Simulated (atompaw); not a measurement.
# Pt: generating and testing a PAW (atompaw) potential

Task: generate the file, and judge it by its logarithmic derivatives, its ghosts and its cutoff.

The numbers are computed with atompaw 4.2.0.5 (PBEsol, scalar-relativistic, spin-unpolarised reference atom).

### Step 1. The atom and the settings

The settings as typed:

* element: platinum (Pt, Z = 78)
* type: PAW
* frozen core: [Kr] 4d10
* valence charge: 32
* reference configuration: 4f14 5s2 5p6 5d8 6s2 6p0
* partial waves: 5s (bound): rc 1.70 bohr; 6s (bound): rc 1.55 bohr; 5p (bound): rc 2.00 bohr; 6p (bound, empty): rc 1.85 bohr; 5d (bound): rc 2.40 bohr; 5d channel at 0.15 Ry: rc 2.40 bohr; 4f (bound): rc 1.15 bohr; 4f channel at -4.75 Ry: rc 1.15 bohr
* local potential: ultrasoft scheme with l = 4 at -0.5 Ry, radius 1.65 bohr
* core correction: smooth core density matched at 2.20 bohr
* augmentation charge: sinc compensation charge, radius 2.20 bohr; PAW radius 2.40 bohr; waves and projectors: custom polynom2 7 10 vanderbiltortho

An earlier all-electron run gives the scale for the radii.

All-electron outer shells of the reference configuration (PBEsol, scalar-relativistic, ld1.x):

```tsv
shell	level (eV)	outermost node (bohr)	outermost maximum (bohr)
4p	-522.37	0.22	0.41
4d	-309.53	0.20	0.42
5s	-104.62	0.49	0.87
4f	-72.98	–	0.38
5p	-58.61	0.53	0.98
5d	-8.07	0.57	1.24
6s	-6.55	1.14	2.32
6p	-1.12	1.35	3.38
```

### Step 2. Generating the potential

File Pt.input:

```
Pt 78
GGA-PBESOL scalarrelativistic loggrid 2001 logderivrange -10 5 376
6 6 5 4 0 0
6 1 0
5 2 8
0 0 0
c
c
c
c
v
v
c
c
c
v
v
c
c
v
v
3
2.40 2.20 1.65 2.20
n
n
y
0.15
n
y
-4.75
n
custom polynom2 7 10 vanderbiltortho sinc
4 -0.5 ultrasoft
1.70
1.55
2.00
1.85
2.40
2.40
1.15
1.15
PWSCFOUT
UPFDX 0.0125d0 UPFXMIN -7.d0 UPFZMESH 78.d0
END
```

Launch:

```bash
$ atompaw < Pt.input > Pt.log
```

What the program wrote to the file Pt (summary file):

```text
 Completed calculations for Pt (AE)

 Exchange-correlation type: GGA, Perdew-Burke-Ernzerhof modified (PBEsol)

 Radial integration grid is logarithmic 
 r0 =   8.7953405E-05 h =   6.8603656E-03   n =      2001 rmax =   8.0000000E+01

 Scalar relativistic calculation

 AEatom converged in  38 iterations
   nz     =  78.00
   delta  =       5.496344660082E-17

 All Electron Orbital energies:         
  n  l      occupancy      energy
  1  0      2.0000000E+00 -5.7633325E+03
  2  0      2.0000000E+00 -1.0126549E+03
  3  0      2.0000000E+00 -2.3801111E+02
  4  0      2.0000000E+00 -5.1283674E+01
  5  0      2.0000000E+00 -7.6894064E+00
  6  0      2.0000000E+00 -4.8129981E-01
  2  1      6.0000000E+00 -8.7763585E+02
  3  1      6.0000000E+00 -1.9870139E+02
  4  1      6.0000000E+00 -3.8393573E+01
  5  1      6.0000000E+00 -4.3081491E+00
  6  1      0.0000000E+00 -8.1960964E-02
  3  2      1.0000000E+01 -1.5608833E+02
  4  2      1.0000000E+01 -2.2750061E+01
  5  2      8.0000000E+00 -5.9322579E-01
  4  3      1.4000000E+01 -5.3640956E+00

 Total energy
   Total                    :   -36816.65769667469431

 ---
 Completed calculations for Pt (SC)

 Exchange-correlation type: GGA, Perdew-Burke-Ernzerhof modified (PBEsol)

 Radial integration grid is logarithmic 
 r0 =   8.7953405E-05 h =   6.8603656E-03   n =      2001 rmax =   8.0000000E+01

 Scalar relativistic calculation

 SCatom converged in   4 iterations
   nz     =  78.00
   delta  =       1.100953499420E-15

 Valence Electron Orbital energies:         
  n  l      occupancy      energy
   5  0      2.0000000E+00 -7.6894064E+00
   6  0      2.0000000E+00 -4.8129981E-01
   5  1      6.0000000E+00 -4.3081491E+00
   6  1      0.0000000E+00 -8.1960964E-02
   5  2      8.0000000E+00 -5.9322579E-01
   4  3      1.4000000E+01 -5.3640956E+00

 Total energy
   Total                    :   -36816.65769665015250
   Valence                  :    -1664.12680161666049

 PAW parameters: 
       lmax =            3
         rc =    2.4021023200592198     
        irc =         1490
   rc_shape =    2.2122648108358112     
    rc_vloc =    1.6584246772892950     
    rc_core =    2.2122648108358112     
   Vloc: Non norm-conserving form with l= 4;e=  -5.0000E-01
   Projector type: improved polynomial pseudization + Vanderbilt ortho.
   Sinc^2 compensation charge shape zeroed at   2.2123E+00

 Number of basis functions     8
 No.   n  nodes  l      Energy         Cp coeff         Occ
  1    5    4    0   -0.7689406E+01  0.9710550E+01  0.2000000E+01
  2    6    5    0   -0.4812998E+00  0.4345409E+02  0.2000000E+01
  3    5    3    1   -0.4308149E+01  0.8620601E+00  0.6000000E+01
  4    6    4    1   -0.8196096E-01  0.2236515E+01  0.0000000E+00
  5    5    2    2   -0.5932258E+00 -0.9337826E+01  0.8000000E+01
  6  999    3    2    0.1500000E+00 -0.4727798E+00  0.0000000E+00
  7    4    0    3   -0.5364096E+01  0.1096975E+02  0.1400000E+02
  8  999    1    3   -0.4750000E+01  0.1764242E+04  0.0000000E+00

 Eigenvalues of overlap operator (in the basis of projectors):
    1        3.77430484E-01
    2        7.71016389E-01
    3        3.73991363E+00
    4        4.48896768E+01
    5        9.32941277E+01
    6        1.75196439E+02
    7        1.14168670E+03
    8        9.13843698E+06

 Orbital leakage outside PAW augmentation regions
   orb  is_core?  %out_of_sphere
   1 0    T           0.00
   2 0    T           0.00
   3 0    T          -0.00
   4 0    T           0.00
   5 0    F           0.06
   6 0    F          61.34
   2 1    T          -0.00
   3 1    T          -0.00
   4 1    T           0.00
   5 1    F           0.50
   6 1    F          90.49
   3 2    T           0.00
   4 2    T           0.00
   5 2    F          13.24
   4 3    F           0.00

 Summary of PAW energies
   Total valence energy     :  -1664.12684440625958
   Smooth energy            :     12.94852677382257
   One center               :  -1677.07537118008213
   Smooth kinetic           :     49.08347660371937
   Vloc energy              :    -31.24830846092089
   Smooth exch-corr         :    -11.99052323272016
   One-center xc            :   -685.76659422076398
```

Run time: 25 s. Hardware: 1 thread, shared host.

All-electron and pseudo partial waves u(r) = r·R(r), from the program's wave files:

| r (bohr) | 6s AE | 6s PS |
| --- | --- | --- |
| 0.092 | -0.0462 | -0.0923 |
| 0.185 | -0.0683 | -0.1790 |
| 0.277 | 0.1666 | -0.2522 |
| 0.369 | 0.1804 | -0.3079 |
| 0.462 | 0.0256 | -0.3429 |
| 0.554 | -0.1500 | -0.3544 |
| 0.646 | -0.2711 | -0.3423 |
| 0.738 | -0.3186 | -0.3076 |
| 0.831 | -0.3009 | -0.2518 |
| 0.923 | -0.2364 | -0.1796 |
| 1.015 | -0.1433 | -0.0949 |
| 1.108 | -0.0352 | -0.0014 |
| 1.200 | 0.0747 | 0.0943 |
| 1.292 | 0.1803 | 0.1890 |
| 1.385 | 0.2784 | 0.2807 |
| 1.477 | 0.3644 | 0.3646 |
| 1.569 | 0.4387 | 0.4387 |
| 1.662 | 0.5018 | 0.5018 |
| 1.754 | 0.5528 | 0.5528 |
| 1.846 | 0.5935 | 0.5935 |
| 1.938 | 0.6247 | 0.6247 |
| 2.031 | 0.6477 | 0.6477 |
| 2.123 | 0.6631 | 0.6631 |
| 2.215 | 0.6720 | 0.6720 |
| 2.308 | 0.6754 | 0.6754 |
| 2.400 | 0.6741 | 0.6741 |

### Step 3. Does it scatter like the atom?

Taken from the files of the generation run. The phase is arctan(r·u′/u) with u = r·R, unwrapped, with energies in Ry. A pole is an energy at which the radial function vanishes at the test radius. The pseudo phase is shifted by a multiple of π to meet the all-electron one at the reference energy. Levels narrower than the energy grid can be missing from the poles. The last column is the largest difference on the grid between −1 and +1 Ry.

| channel | radius (bohr) | reference (Ry) | poles AE | poles PS | window around the reference with phases within 0.05 rad (Ry) | largest difference near zero (rad) |
| --- | --- | --- | --- | --- | --- | --- |
| s | 2.40 | -0.48 | -7.67, 2.37 | -7.67, 2.35 | the whole range | 0.001 |
| p | 2.40 | -0.08 | -4.23, 4.38 | -4.23, 4.38 | the whole range | 0.001 |
| d | 2.40 | -0.59 | -0.06 | -0.06 | below 3.1 | 0.000 |
| f | 2.40 | -5.36 | -5.38, 4.20 | -5.38, 4.22 | the whole range | 0.000 |

Phases (rad) along the scan:

| E (Ry) | p AE | p PS | d AE | d PS |
| --- | --- | --- | --- | --- |
| -10.00 | 1.432 | 1.432 | 1.438 | 1.439 |
| -9.52 | 1.428 | 1.428 | 1.435 | 1.435 |
| -9.04 | 1.424 | 1.424 | 1.431 | 1.432 |
| -8.56 | 1.419 | 1.419 | 1.427 | 1.428 |
| -8.08 | 1.414 | 1.414 | 1.423 | 1.423 |
| -7.60 | 1.408 | 1.408 | 1.418 | 1.419 |
| -7.12 | 1.401 | 1.401 | 1.413 | 1.413 |
| -6.64 | 1.392 | 1.392 | 1.407 | 1.407 |
| -6.16 | 1.382 | 1.382 | 1.400 | 1.401 |
| -5.68 | 1.368 | 1.368 | 1.393 | 1.393 |
| -5.20 | 1.346 | 1.346 | 1.384 | 1.385 |
| -4.72 | 1.285 | 1.285 | 1.374 | 1.374 |
| -4.24 | -1.560 | -1.560 | 1.362 | 1.362 |
| -3.76 | -1.745 | -1.744 | 1.347 | 1.347 |
| -3.28 | -1.783 | -1.783 | 1.327 | 1.328 |
| -2.80 | -1.812 | -1.812 | 1.301 | 1.301 |
| -2.32 | -1.843 | -1.843 | 1.262 | 1.262 |
| -1.84 | -1.882 | -1.881 | 1.194 | 1.194 |
| -1.36 | -1.933 | -1.933 | 1.030 | 1.030 |
| -0.88 | -2.010 | -2.010 | 0.141 | 0.141 |
| -0.40 | -2.139 | -2.139 | -1.364 | -1.364 |
| 0.08 | -2.388 | -2.388 | -1.616 | -1.616 |
| 0.56 | -2.932 | -2.932 | -1.720 | -1.720 |
| 1.04 | -3.722 | -3.721 | -1.799 | -1.798 |
| 1.52 | -4.189 | -4.189 | -1.882 | -1.881 |
| 2.00 | -4.405 | -4.404 | -1.998 | -1.995 |
| 2.48 | -4.521 | -4.520 | -2.198 | -2.189 |
| 2.96 | -4.593 | -4.593 | -2.631 | -2.596 |
| 3.44 | -4.644 | -4.643 | -3.447 | -3.377 |
| 3.92 | -4.682 | -4.682 | -4.057 | -4.009 |
| 4.40 | -4.714 | -4.714 | -4.327 | -4.297 |
| 4.88 | -4.742 | -4.742 | -4.463 | -4.441 |

### Step 4. Plane-wave convergence, by spherical Bessel functions

This step uses the generator's waves and projectors in a separate script. Basis: spherical Bessel functions vanishing at 20 bohr, q² up to the cutoff; potential fixed at the reference.

Even at 400 Ry an occupied level stays 178 mRy from its reference, so no cutoffs are read. The ghost test is not conclusive.

### Step 5. What came out

| quantity | value |
| --- | --- |
| cutoffs | not determined |
| bound ghosts | not determined |
| largest phase difference near zero energy, channels read | 0.001 rad |
| lowest eigenvalue of the overlap (Bessel basis) | 0.550 (s) |
| share of valence orbitals outside the PAW sphere | 5s 0 %, 6s 61 %, 5p 0 %, 6p 90 %, 5d 13 %, 4f 0 % |
| UPF file | written |

Even at 400 Ry an occupied level stays 178 mRy from its reference, so no cutoffs are read. Ghosts could not be judged. Near zero energy the phases of the channels with partial waves agree within 0.001 rad. All of this concerns the isolated atom, not yet a solid.
